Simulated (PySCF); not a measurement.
**B2PH3Cl2 (SMILES PBB(Cl)Cl) at PBE0/pc-0**

What is the vertical ionisation energy of B2PH3Cl2 at PBE0/pc-0? The job is set up through a Python script.

Program for the calculation: PySCF 2.14.0.

## 1. Starting point

B2PH3Cl2 has 8 atoms, charge 0, and is taken as a singlet. SMILES: `PBB(Cl)Cl`. The coordinates come from a GFN2-xTB relaxation. This is one conformer, not always the lowest.

Bond lengths: P1–B2 1.928 Å, B2–B3 1.693 Å, B3–Cl4 1.731 Å, B3–Cl5 1.726 Å, P1–H6 1.393 Å, P1–H7 1.393 Å, B2–H8 1.172 Å. Angles: P1–B2–B3 122.1°, B2–B3–Cl4 122.8°, B2–B3–Cl5 122.2°, Cl4–B3–Cl5 115.1°, P1–B2–H8 116.4°, B3–B2–H8 121.5°, B2–P1–H6 93.6°, B2–P1–H7 93.4°, H6–P1–H7 89.6°.

## 2. The energy at PBE0/pc-0

calc.py

```python
from pyscf import gto, dft

mol = gto.Mole()
mol.atom = '''
P      0.681950    -1.084190     1.415550
B      0.829420     0.277900     0.058660
B     -0.477870     0.711200    -0.925660
Cl    -2.039260    -0.022880    -0.786140
Cl    -0.344440     1.919370    -2.151730
H     -0.549960    -0.620840     1.871910
H      0.023410    -1.973080     0.569370
H      1.876740     0.792530    -0.051960
'''
mol.spin = 0
mol.charge = 0
mol.verbose = 3
mol.basis = 'pc-0'
mol.max_memory = 1860
mol.build()

mf = dft.RKS(mol)
mf.xc = 'pbe0'
mf.grids.level = 4
mf.conv_tol = 1e-10
mf.kernel()
if not mf.converged:
    mf = mf.newton().run(mf.mo_coeff, mf.mo_occ)

e_tot = mf.e_tot
print('E(%s) = %.9f' % ('PBE0', e_tot))
```

On the command line:

```console
$ OMP_NUM_THREADS=1 python calc.py
```

The program printed:

```text
converged SCF energy = -1312.07085135264
E(PBE0) = -1312.070851353
```

It took 11 s on 1 thread of Arm Neoverse V1, shared host; peak memory 0.35 GiB.

## 3. The doublet cation, same level

run.py

```python
from pyscf import gto, dft

molecule = gto.M(
    atom='''
P        0.681950      -1.084190       1.415550
B        0.829420       0.277900       0.058660
B       -0.477870       0.711200      -0.925660
Cl      -2.039260      -0.022880      -0.786140
Cl      -0.344440       1.919370      -2.151730
H       -0.549960      -0.620840       1.871910
H        0.023410      -1.973080       0.569370
H        1.876740       0.792530      -0.051960
''',
    charge=1,
    max_memory=1860,
    verbose=3,
    basis='pc-0',
    spin=1,
)

ks = dft.UKS(molecule)
ks.xc = 'pbe0'
ks.conv_tol = 1e-10
ks.grids.level = 4
ks.kernel()
if not ks.converged:
    ks = ks.newton().run(ks.mo_coeff, ks.mo_occ)

etot = ks.e_tot
print(f'total energy: {etot:.8f} hartree')
```

On the command line:

```console
$ OMP_NUM_THREADS=1 python run.py
```

The program printed:

```text
WARN: HOMO -0.292606574950051 >= LUMO -0.292606574950053

converged SCF energy = -1311.71632465104  <S^2> = 0.75308304  2S+1 = 2.0030807
total energy: -1311.71632465 hartree
```

It took 24 s on 1 thread of Arm Neoverse V1, shared host; peak memory 0.36 GiB.

## 4. Results

At PBE0/pc-0:

| quantity | value |
| --- | --- |
| singlet B2PH3Cl2: total energy | -1312.07085 Eh |
| singlet B2PH3Cl2: dipole moment | 0.34 D |
| singlet B2PH3Cl2: HOMO energy | -7.32 eV |
| singlet B2PH3Cl2: LUMO energy | -4.07 eV |
| singlet B2PH3Cl2: HOMO–LUMO gap | 3.25 eV |
| doublet cation: total energy | -1311.71632 Eh |
| doublet cation: HOMO energy (highest over α and β) | -14.06 eV |
| doublet cation: LUMO energy (lowest over α and β) | -11.83 eV |
| doublet cation: ⟨S²⟩ | 0.753 |
| vertical ionisation energy (to the doublet cation) | 9.647 eV |

In words: Removing an electron at fixed nuclei costs 9.65 eV (931 kJ/mol). −ε(HOMO) before ionisation, 7.32 eV, is 2.33 eV below this ionisation energy. Mulliken charges (singlet B2PH3Cl2) run from -0.19 on B2 to +0.21 on H8.
